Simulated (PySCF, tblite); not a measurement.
# C₆H₁₃B: a rotation path, then NMR shifts on frames, part 2 of 2

tblite 0.8.0 and PySCF 2.14.0. Atoms count from 0. The steps go on from the part before.

### Step 5. Shielding tensors: image 4, PBE0/pcSseg-1

Job settings and geometry (Å):

```
{"job": {"kind": "nmr", "xc": "PBE0", "basis": "pcSseg-1", "pop": false}, "charge": 0, "multiplicity": 1}
C      2.565100     0.580500    -1.130000
C      1.528600     0.065300    -0.483900
C      1.702900    -1.153800     0.365900
C      0.160900     0.707600    -0.598000
B     -1.155600     0.202800     0.128700
C     -2.403000     1.177500     0.077400
C     -1.376900    -1.139500     0.931500
H      2.480800     1.454700    -1.754500
H      3.549300     0.146500    -1.063200
H      1.303300    -0.985100     1.362400
H      2.755100    -1.415400     0.446000
H      1.175400    -1.997200    -0.076000
H      0.287100     1.767600    -0.347300
H     -0.091800     0.731300    -1.666500
H     -2.497200     1.665800     1.048700
H     -2.344700     1.967300    -0.667800
H     -3.339200     0.642500    -0.073300
H     -0.859900    -2.005800     0.532700
H     -2.430700    -1.397500     1.012900
H     -1.014700    -1.004100     1.951400
```

With the program's defaults for keys left out, this is: GIAO PBE0/pcSseg-1 NMR shielding, non-relativistic, gas phase.

Output:

```text
coarse grid: 15664 points
cycle   1  E = -260.8071453204  dE =  5.177e-01  |g| = 5.603e-01  |ddm| = 3.790e+00
cycle   2  E = -260.8041291857  dE =  3.016e-03  |g| = 5.767e-01  |ddm| = 1.013e+00
cycle   3  E = -260.8923091242  dE = -8.818e-02  |g| = 1.805e-02  |ddm| = 5.269e-01
cycle   4  E = -260.8923545916  dE = -4.547e-05  |g| = 1.312e-02  |ddm| = 3.074e-02
cycle   5  E = -260.8923948216  dE = -4.023e-05  |g| = 4.340e-03  |ddm| = 1.431e-02
cycle   6  E = -260.8923991368  dE = -4.315e-06  |g| = 1.395e-03  |ddm| = 5.015e-03
final grid: 148296 points
cycle   7  E = -260.9332708738  dE = -6.231e-05  |g| = 1.008e-02  |ddm| = 4.045e-02
cycle   8  E = -260.9332608173  dE =  1.006e-05  |g| = 1.187e-02  |ddm| = 1.968e-02
cycle   9  E = -260.9332967928  dE = -3.598e-05  |g| = 2.033e-03  |ddm| = 1.147e-02
cycle  10  E = -260.9332978247  dE = -1.032e-06  |g| = 1.823e-04  |ddm| = 1.754e-03
cycle  11  E = -260.9332978325  dE = -7.793e-09  |g| = 5.958e-05  |ddm| = 2.164e-04
cycle  12  E = -260.9332978333  dE = -8.405e-10  |g| = 1.785e-05  |ddm| = 7.382e-05
converged SCF energy = -260.9332978333

GIAO shielding tensors (ppm)
atom      isotropic    diamagn.    paramagn.     s11        s22        s33       span
  0 C       67.774     251.132    -183.358    -39.035    102.236    140.120    179.156
  1 C       31.812     257.815    -226.004    -91.345     32.388    154.392    245.737
  2 C      156.749     248.252     -91.504    143.892    152.330    174.024     30.132
  3 C      148.006     252.698    -104.692    123.116    143.671    177.232     54.116
  4 B       11.910     186.400    -174.489    -45.641    -36.415    117.787    163.428
  5 C      168.289     253.208     -84.919    149.426    167.229    188.213     38.787
  6 C      170.231     253.995     -83.764    156.508    173.008    181.176     24.668
  7 H       26.718      31.686      -4.968     23.761     25.189     31.202      7.441
  8 H       26.480      30.457      -3.977     23.535     25.216     30.689      7.154
  9 H       29.687      32.056      -2.369     25.621     29.733     33.706      8.085
 10 H       29.768      30.180      -0.413     25.840     28.929     34.534      8.694
 11 H       29.233      31.292      -2.059     25.505     28.688     33.505      8.000
 12 H       28.559      33.465      -4.906     23.673     29.600     32.404      8.732
 13 H       28.940      32.611      -3.670     24.425     29.884     32.512      8.087
 14 H       31.040      30.142       0.899     27.809     29.386     35.926      8.116
 15 H       30.907      31.430      -0.522     26.851     30.458     35.414      8.563
 16 H       30.783      30.333       0.449     26.783     30.002     35.562      8.779
 17 H       30.182      32.989      -2.806     24.982     30.821     34.744      9.762
 18 H       30.548      30.914      -0.366     26.373     29.786     35.486      9.113
 19 H       30.893      31.401      -0.507     26.639     30.443     35.598      8.959
```

Run time: 65 s. Hardware: 1 thread, shared host.

This run: δ C1 155.1, C0 119.2, C3 38.9, C2 30.2, H8 5.24, H7 5.00 ppm.

### Step 6. Nuclear shieldings: image 6, PBE0/pcSseg-1

Job settings and geometry (Å):

```
{"job": {"kind": "nmr", "xc": "PBE0", "basis": "pcSseg-1", "pop": false}, "charge": 0, "multiplicity": 1}
C      2.574300     0.806100    -0.545200
C      1.499700     0.034500    -0.470500
C      1.630900    -1.431500    -0.184500
C      0.120800     0.580600    -0.729700
B     -1.144200     0.244400     0.170700
C     -2.446200     1.105700    -0.087600
C     -1.235700    -0.836200     1.316900
H      2.515300     1.860600    -0.757900
H      3.567200     0.412700    -0.399500
H      1.377600    -1.631200     0.854900
H      2.652500    -1.766700    -0.347400
H      0.960700    -2.010000    -0.817400
H      0.203300     1.668900    -0.813100
H     -0.163600     0.250300    -1.738800
H     -2.553300     1.822900     0.727500
H     -2.444700     1.677200    -1.012800
H     -3.352100     0.501900    -0.067200
H     -0.703500    -1.760300     1.117200
H     -2.264300    -1.099400     1.555400
H     -0.800000    -0.419600     2.226000
```

With the program's defaults for keys left out, this is: GIAO PBE0/pcSseg-1 NMR shielding, non-relativistic, gas phase.

Output:

```text
coarse grid: 15664 points
cycle   1  E = -260.8137200101  dE =  5.159e-01  |g| = 5.591e-01  |ddm| = 3.781e+00
cycle   2  E = -260.8105583233  dE =  3.162e-03  |g| = 5.760e-01  |ddm| = 1.011e+00
cycle   3  E = -260.8986401222  dE = -8.808e-02  |g| = 1.714e-02  |ddm| = 5.277e-01
cycle   4  E = -260.8986916088  dE = -5.149e-05  |g| = 1.099e-02  |ddm| = 3.048e-02
cycle   5  E = -260.8987209873  dE = -2.938e-05  |g| = 2.918e-03  |ddm| = 1.230e-02
cycle   6  E = -260.8987228335  dE = -1.846e-06  |g| = 1.156e-03  |ddm| = 3.525e-03
final grid: 148296 points
cycle   7  E = -260.9383473730  dE = -5.333e-05  |g| = 9.951e-03  |ddm| = 3.580e-02
cycle   8  E = -260.9383368228  dE =  1.055e-05  |g| = 1.181e-02  |ddm| = 1.950e-02
cycle   9  E = -260.9383726765  dE = -3.585e-05  |g| = 2.068e-03  |ddm| = 1.155e-02
cycle  10  E = -260.9383737463  dE = -1.070e-06  |g| = 1.431e-04  |ddm| = 1.737e-03
cycle  11  E = -260.9383737513  dE = -5.001e-09  |g| = 3.765e-05  |ddm| = 1.673e-04
cycle  12  E = -260.9383737517  dE = -3.146e-10  |g| = 1.430e-05  |ddm| = 5.171e-05
converged SCF energy = -260.9383737517

GIAO shielding tensors (ppm)
atom      isotropic    diamagn.    paramagn.     s11        s22        s33       span
  0 C       71.122     251.085    -179.962    -29.830    104.561    138.635    168.465
  1 C       32.390     259.069    -226.680    -90.538     29.855    157.852    248.391
  2 C      159.247     247.934     -88.687    145.753    152.571    179.418     33.665
  3 C      140.038     252.695    -112.657    117.268    136.156    166.690     49.422
  4 B       12.492     186.848    -174.357    -46.292    -34.551    118.317    164.609
  5 C      168.896     253.190     -84.294    149.797    168.896    187.995     38.197
  6 C      171.970     254.175     -82.205    156.600    176.615    182.693     26.093
  7 H       26.795      31.993      -5.198     23.934     25.362     31.089      7.155
  8 H       26.775      30.530      -3.756     23.939     25.289     31.096      7.156
  9 H       29.113      31.559      -2.446     24.883     28.664     33.792      8.909
 10 H       29.684      29.912      -0.228     25.758     28.561     34.734      8.976
 11 H       30.097      31.096      -1.000     27.008     29.190     34.092      7.084
 12 H       28.820      34.476      -5.656     24.368     30.220     31.871      7.503
 13 H       29.365      32.028      -2.664     25.312     29.374     33.409      8.097
 14 H       30.979      30.090       0.889     27.655     29.294     35.988      8.333
 15 H       30.858      31.473      -0.615     26.987     30.346     35.241      8.254
 16 H       30.775      30.308       0.467     26.865     29.815     35.645      8.781
 17 H       30.248      33.132      -2.884     24.931     30.501     35.310     10.379
 18 H       30.556      30.975      -0.418     26.436     29.829     35.403      8.967
 19 H       31.124      31.483      -0.359     27.052     29.991     36.331      9.279
```

Run time: 68 s. Hardware: 1 thread, shared host.

This run: δ C1 154.5, C0 115.8, C3 46.9, C2 27.7, H8 4.94, H7 4.92 ppm.

### Step 7. Shielding tensors: image 8, PBE0/pcSseg-1

Job settings and geometry (Å):

```
{"job": {"kind": "nmr", "xc": "PBE0", "basis": "pcSseg-1", "pop": false}, "charge": 0, "multiplicity": 1}
C      2.350600     0.683600     0.091000
C      1.403200    -0.052400    -0.468800
C      1.583800    -1.517000    -0.732400
C      0.070600     0.512200    -0.865200
B     -1.109900     0.338000     0.182800
C     -2.546800     0.867000    -0.200000
C     -0.874300    -0.319800     1.594800
H      2.218400     1.737000     0.274500
H      3.297200     0.265800     0.391200
H      0.749300    -2.080000    -0.318000
H      2.510400    -1.884900    -0.298600
H      1.607900    -1.703400    -1.806600
H      0.175600     1.585300    -1.051300
H     -0.232500     0.075900    -1.821600
H     -2.751700     1.777200     0.364400
H     -2.671800     1.110300    -1.252600
H     -3.330200     0.164600     0.078900
H     -1.008300    -1.399300     1.511100
H     -1.580900     0.017400     2.350200
H      0.134200    -0.166800     1.973000
```

Level: GIAO PBE0/pcSseg-1 NMR shielding, non-relativistic, gas phase.

Output:

```text
coarse grid: 15664 points
cycle   1  E = -260.8190103982  dE =  5.183e-01  |g| = 5.607e-01  |ddm| = 3.781e+00
cycle   2  E = -260.8149877162  dE =  4.023e-03  |g| = 5.797e-01  |ddm| = 1.030e+00
cycle   3  E = -260.9045109333  dE = -8.952e-02  |g| = 1.934e-02  |ddm| = 5.508e-01
cycle   4  E = -260.9045574952  dE = -4.656e-05  |g| = 1.499e-02  |ddm| = 3.831e-02
cycle   5  E = -260.9046091115  dE = -5.162e-05  |g| = 4.696e-03  |ddm| = 1.655e-02
cycle   6  E = -260.9046142404  dE = -5.129e-06  |g| = 1.296e-03  |ddm| = 4.802e-03
final grid: 148296 points
cycle   7  E = -260.9435922509  dE = -5.048e-05  |g| = 8.895e-03  |ddm| = 3.528e-02
cycle   8  E = -260.9435902257  dE =  2.025e-06  |g| = 9.374e-03  |ddm| = 1.560e-02
cycle   9  E = -260.9436130159  dE = -2.279e-05  |g| = 3.027e-04  |ddm| = 8.130e-03
cycle  10  E = -260.9436130245  dE = -8.578e-09  |g| = 2.432e-04  |ddm| = 4.919e-04
cycle  11  E = -260.9436130391  dE = -1.463e-08  |g| = 5.664e-05  |ddm| = 2.536e-04
cycle  12  E = -260.9436130399  dE = -7.647e-10  |g| = 1.334e-05  |ddm| = 6.339e-05
converged SCF energy = -260.9436130399

GIAO shielding tensors (ppm)
atom      isotropic    diamagn.    paramagn.     s11        s22        s33       span
  0 C       72.699     252.982    -180.284    -29.608    104.280    143.425    173.033
  1 C       30.413     261.767    -231.354    -93.881     21.497    163.625    257.506
  2 C      158.718     247.383     -88.665    141.705    148.373    186.075     44.369
  3 C      139.931     252.901    -112.969    119.524    136.078    164.192     44.667
  4 B        9.906     188.497    -178.591    -49.481    -40.171    119.371    168.852
  5 C      171.644     252.943     -81.299    151.172    176.208    187.552     36.380
  6 C      175.362     254.312     -78.951    154.356    181.775    189.954     35.599
  7 H       26.982      32.877      -5.895     23.627     25.683     31.635      8.009
  8 H       26.602      31.158      -4.556     23.527     25.649     30.629      7.102
  9 H       30.137      31.826      -1.689     26.110     30.433     33.868      7.758
 10 H       29.821      30.194      -0.374     26.360     28.111     34.991      8.631
 11 H       29.855      29.119       0.737     26.276     27.779     35.511      9.235
 12 H       29.269      33.458      -4.189     24.669     30.173     32.965      8.296
 13 H       29.518      33.199      -3.681     25.257     30.410     32.887      7.630
 14 H       31.066      29.869       1.198     27.484     29.058     36.657      9.172
 15 H       30.790      31.341      -0.552     27.045     30.140     35.183      8.138
 16 H       30.683      30.108       0.575     26.974     29.475     35.599      8.625
 17 H       31.311      31.637      -0.327     26.640     30.606     36.686     10.046
 18 H       30.833      31.086      -0.253     26.904     29.531     36.064      9.160
 19 H       30.209      33.373      -3.164     25.145     30.771     34.712      9.567
```

Run time: 78 s. Hardware: 1 thread, shared host.

This run: δ C1 156.5, C0 114.2, C3 47.0, C2 28.2, H8 5.12, H7 4.74 ppm.

### Step 8. Run by run: NMR shifts

Shifts (ppm) of some atoms, chosen among heavy atoms and hydrogens apart, with basis size and wall time:

| frame | C0 | C3 | C2 | C5 | C6 | H9 | H17 | functions | time |
| --- | --- | --- | --- | --- | --- | --- | --- | --- | --- |
| image 0 | 114.8 | 47.5 | 28.1 | 15.3 | 11.5 | 1.71 | 1.58 | 184 | 71 s |
| image 2 | 117.7 | 44.4 | 26.8 | 17.1 | 16.3 | 1.43 | 1.22 | 184 | 68 s |
| image 4 | 119.2 | 38.9 | 30.2 | 18.6 | 16.7 | 2.03 | 1.53 | 184 | 65 s |
| image 6 | 115.8 | 46.9 | 27.7 | 18.0 | 15.0 | 2.60 | 1.47 | 184 | 68 s |
| image 8 | 114.2 | 47.0 | 28.2 | 15.3 | 11.6 | 1.58 | 0.41 | 184 | 78 s |

### Step 9. Outcome

The summary covers parts 1 to 2.

```
                                            quantity                                                                             value
                                             barrier                                                0.255 eV (5.9 kcal/mol) at image 4
                               end to end (GFN2-xTB)                                                                         -0.003 eV
     13C shifts against TMS (PBE0/pcSseg-1, image 0)                                          156.2, 114.8, 47.5, 28.1, 15.3, 11.5 ppm
      1H shifts against TMS (PBE0/pcSseg-1, image 0)  5.14, 4.79, 2.32, 2.31, 1.87, 1.71, 1.58, 1.57, 1.03, 0.98, 0.87, 0.60, 0.41 ppm
11B shifts against BF3·OEt2 (PBE0/pcSseg-1, image 0)                                                                          89.9 ppm
                            range of the shift of C3                                                                  38.9 to 47.5 ppm
```

In words: Along the band the dihedral turns by 165°, and the top (dihedral 0°) lies 5.9 kcal/mol above the start (GFN2-xTB, rough), so at room temperature this motion is fast. The top was not checked by a frequency run. Shifts at one fixed geometry are not the observed spectrum, which averages over the motion. In the first frame run (image 0): The largest span, 257 ppm, is at C1, where the paramagnetic term is -231 ppm. In ppm, C3 moves most: its shift spreads over 8.6 ppm, from 38.9 (image 4) to 47.5 (image 0).
